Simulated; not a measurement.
# Ni3BSb: magnetic states, part 3 of 3

This session on Ni3BSb sets out to relax the cell, then find which magnetic order is lowest.

DFT PBE, scalar-relativistic, plane waves, PAW for the base; runs at other levels say so in their headings and inputs. The steps go on from the part before. Steps at another level of theory say so in their titles or inputs.

### Step 8. Magnetic start with r2SCAN: large parallel starting moments

Contents of input.yaml:

```yaml
crystal:
  lattice:
    - [3.955581688, 0.0, 0.0]
    - [0.0, 3.955581688, 0.0]
    - [0.0, 0.0, 3.955581688]
  atoms:
    - { symbol: Sb, position: [0.0, 0.0, 0.0] }
    - { symbol: B, position: [0.5, 0.5, 0.5] }
    - { symbol: Ni, position: [0.5, 0.5, 0.0], spin: 2.5 }
    - { symbol: Ni, position: [0.5, 0.0, 0.5], spin: 2.5 }
    - { symbol: Ni, position: [0.0, 0.5, 0.5], spin: 2.5 }
basis:
  ecutwfc: 500
kpoints:
  mp_grid: { grid: [10, 10, 10] }
hamiltonian:
  xc: r2scan
scf:
  occupations: { method: gaussian, width: 0.1 }
  lower_state_search: "off"
output:
  forces: true
  stress: true
  eigenvalues: true
  populations: true
magnetization:
  spin_polarized: true
```

Run with:

```sh
$ dft run input.yaml --threads 1 --pin off --max-ram 2560MiB --backend cpu --events-out ev --progress --plain --runs-dir out
```

The log of the run, cut to the lines that bear on the results:

```text
Warning: RAYON_NUM_THREADS=1 ignored (pool sized by the plan → 1); use --threads N
[...]
Pseudopotentials: kind: paw
Pseudopotential: Sb, paw, valence charge 15, recommended cutoff 500 eV (meta_gga), Sb.paw
Pseudopotential: B, paw, valence charge 3, recommended cutoff 500 eV (meta_gga), B.paw
Pseudopotential: Ni, paw, valence charge 18, recommended cutoff 500 eV (meta_gga), Ni.paw
Functional definition: r2SCAN
[...]
Crystal: 5 atoms, lattice volume = 61.892 Å³
[...]
WARN: the starting moments were not kept: the SCF closed with an absolute magnetisation of 4.4e-5 μB, where they sum to 7.5 μB in size (3 sites). That is at most 0.1 of that sum. Measured as dr2_m measures the in/out step, that magnetisation stands 1.4e-9 eV from none, at or under the [...]
  atom   4  Ni     0.00000000    -0.00000000    -0.00000000
  atom   5  Ni     0.00000000     0.00000000     0.00000000
[...]
--- Stress (GPa, compression-positive) ---
       -5.012739       0.000000       0.000000
        0.000000      -5.012739       0.000000
        0.000000       0.000000      -5.012739
  P = ⅓ Tr σ = -5.0127 GPa (-50.127 kbar)
--- Band table (eV; the first three rows and the last of 112) ---
[...]
--- Löwdin populations: 5 sites ---
  site symbol       q [e]    m [muB]
     0     Sb     15.1132     0.0000
     1      B      4.0410    -0.0000
     2     Ni     17.4578     0.0000
     3     Ni     17.4578     0.0000
     4     Ni     17.4578     0.0000
  spilling = 0.006563 (of n_electrons = 72.000000)
```

Wall time 3.6 min (1 thread of Intel Xeon at 2.50GHz (Skylake/Cascade Lake), shared host); peak memory 0.71 GiB.

This run gives -4838.3234 eV/atom at zero smearing, pressure -5.01 GPa and no gap on the mesh. The moments have vanished. The log warns that the starting moments were lost; that the state wasn't tested for a lower one.

### Step 9. The magnetic starts in order of energy with r2SCAN

All runs keep the base geometry. Energies are extrapolated to zero smearing. Site moments are spin moments in atom-centred spheres that scale with the neighbour distance.

| start | ends | energy above the lowest (meV/atom) | site moments (μB) | gap on the mesh (eV) | pressure (GPa) | CPU time |
| --- | --- | --- | --- | --- | --- | --- |
| no spin | non-magnetic (imposed) | 0.00 | none | metal | -5.0 | 41 s |
| large parallel starting moments | non-magnetic | 0.00 | none over 0.05 | metal | -5.0 | 3.6 min |

### Step 10. Outcome

This closing draws on all 3 parts. Changes of volume or cell count from the first structure of part 1.

| quantity | value |
| --- | --- |
| relaxed cell | a = 3.956 Å, b = 3.956 Å, c = 3.956 Å, α = 90.00°, β = 90.00°, γ = 90.00° |
| space group (0.01 Å) | Pm-3m (No. 221) |
| volume | 12.38 Å³/atom |
| formation energy (elements from runs with the same settings, not shown) | -0.06 eV/atom |
| magnetic state | non-magnetic from all starts in the table |
| magnetic state with r2SCAN | non-magnetic from all starts in the table |

In words: Relaxation lowered the volume by 1.5 %. No start in the table keeps a moment. No start in the table with r2SCAN keeps a moment. The runs treat Sb without spin-orbit coupling. 
